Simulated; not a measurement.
# Nb3MoS8: the cost of one run

Program: an electronic-structure code. Level of theory: DFT PBE, scalar-relativistic, plane waves, PAW. These are calculated values, not measurements.

2 further runs of the same task are left out: 1 that didn't finish, 1 set aside as unsound or not needed. Runs told in other sessions of the task aren't counted.

### 1 The structure to begin with

The structure is trigonal, space group P-3m1 (No. 164). Conventional cell: a = 3.342 Å, b = 3.342 Å, c = 26.347 Å, α = 90.00°, β = 90.00°, γ = 120.00°. Around Nb (site symmetry 3m) lie 6 S at 2.48 Å. Nb (site symmetry -3m) has 6 S at 2.48 Å in its first shell of neighbours. Around Mo (site symmetry -3m) lie 6 S at 2.45 Å. S (site symmetry 3m) has 3 Nb at 2.48 Å in its first shell of neighbours. S (site symmetry 3m) has 3 Mo at 2.45 Å in its first shell of neighbours.

Structure file:

```xyz
12
Lattice="3.3421 0.0000 0.0000 -1.6711 2.8944 0.0000 0.0000 0.0000 26.3471" Properties=species:S:1:pos:R:3 pbc="T T T"
Nb    0.0000    0.0000   19.8246
Nb    0.0000    0.0000    6.5224
Nb    0.0000    0.0000   13.1735
Mo    0.0000    0.0000    0.0000
S     0.0000    1.9296   21.3810
S     0.0000    1.9296    1.5051
S     0.0000    1.9296    8.0790
S     0.0000    1.9296   14.7299
S     1.6711    0.9648   24.8420
S     1.6711    0.9648    4.9660
S     1.6711    0.9648   11.6172
S     1.6711    0.9648   18.2681
```

It is the end of an earlier relaxation with the same method, from a generated guess; it needn't be the stable form of this composition. At a tolerance of 0.05 Å it has space group P-3m1 (No. 164); it has 21.24 Å³/atom, an uncorrected energy of -0.92 eV/atom over the elements.

### 2 Electronic structure at the relaxed geometry

input.yaml

```yaml
crystal:
  lattice:
    - [3.3421292811, 0.0, 0.0]
    - [-1.6710646405, 2.8943688601, 0.0]
    - [0.0, 0.0, 26.3470609278]
  atoms:
    - { symbol: Nb, position: [0.0, 0.0, 0.7524412713] }
    - { symbol: Nb, position: [0.0, 0.0, 0.2475587287] }
    - { symbol: Nb, position: [0.0, 0.0, 0.5] }
    - { symbol: Mo, position: [0.0, 0.0, 0.0] }
    - { symbol: S, position: [0.3333333333, 0.6666666667, 0.811514736] }
    - { symbol: S, position: [0.3333333333, 0.6666666667, 0.0571240337] }
    - { symbol: S, position: [0.3333333333, 0.6666666667, 0.3066364485] }
    - { symbol: S, position: [0.3333333333, 0.6666666667, 0.5590713413] }
    - { symbol: S, position: [0.6666666667, 0.3333333333, 0.9428759663] }
    - { symbol: S, position: [0.6666666667, 0.3333333333, 0.188485264] }
    - { symbol: S, position: [0.6666666667, 0.3333333333, 0.4409286587] }
    - { symbol: S, position: [0.6666666667, 0.3333333333, 0.6933635515] }
basis:
  ecutwfc: 420
kpoints:
  mp_grid: { grid: [12, 12, 2] }
  band_path:
    path:
      - [[0.0, 0.0, 0.0], [0.5, 0.0, 0.0], [0.33333333, 0.33333333, 0.0], [0.0, 0.0, 0.0], [0.0, 0.0, 0.5], [0.5, 0.0, 0.5], [0.33333333, 0.33333333, 0.5], [0.0, 0.0, 0.5]]
      - [[0.5, 0.0, 0.5], [0.5, 0.0, 0.0]]
      - [[0.33333333, 0.33333333, 0.5], [0.33333333, 0.33333333, 0.0]]
    npoints: 10
hamiltonian:
  xc: pbe
scf:
  occupations: { method: gaussian, width: 0.1 }
  n_extra_bands: 30
output:
  forces: true
  stress: true
  eigenvalues: true
  populations: true
  dos: { projected: true, de: 0.02, nscf_kmesh: { grid: [15, 15, 3] } }
  bader: false
  write_density: true
  write_potential: true
  elf: true
  volumetric_format: npy
```

Run with:

```bash
$ dft run input.yaml --threads 4 --pin off --max-ram 8192MiB --backend cpu --events-out ev --progress --plain --runs-dir out
```

**Question.** How long does this run take on 4 threads of Intel Xeon at 2.50GHz (Skylake/Cascade Lake), shared host, and how much memory does it need?

About 78 s, with a peak of 1.6 GiB.
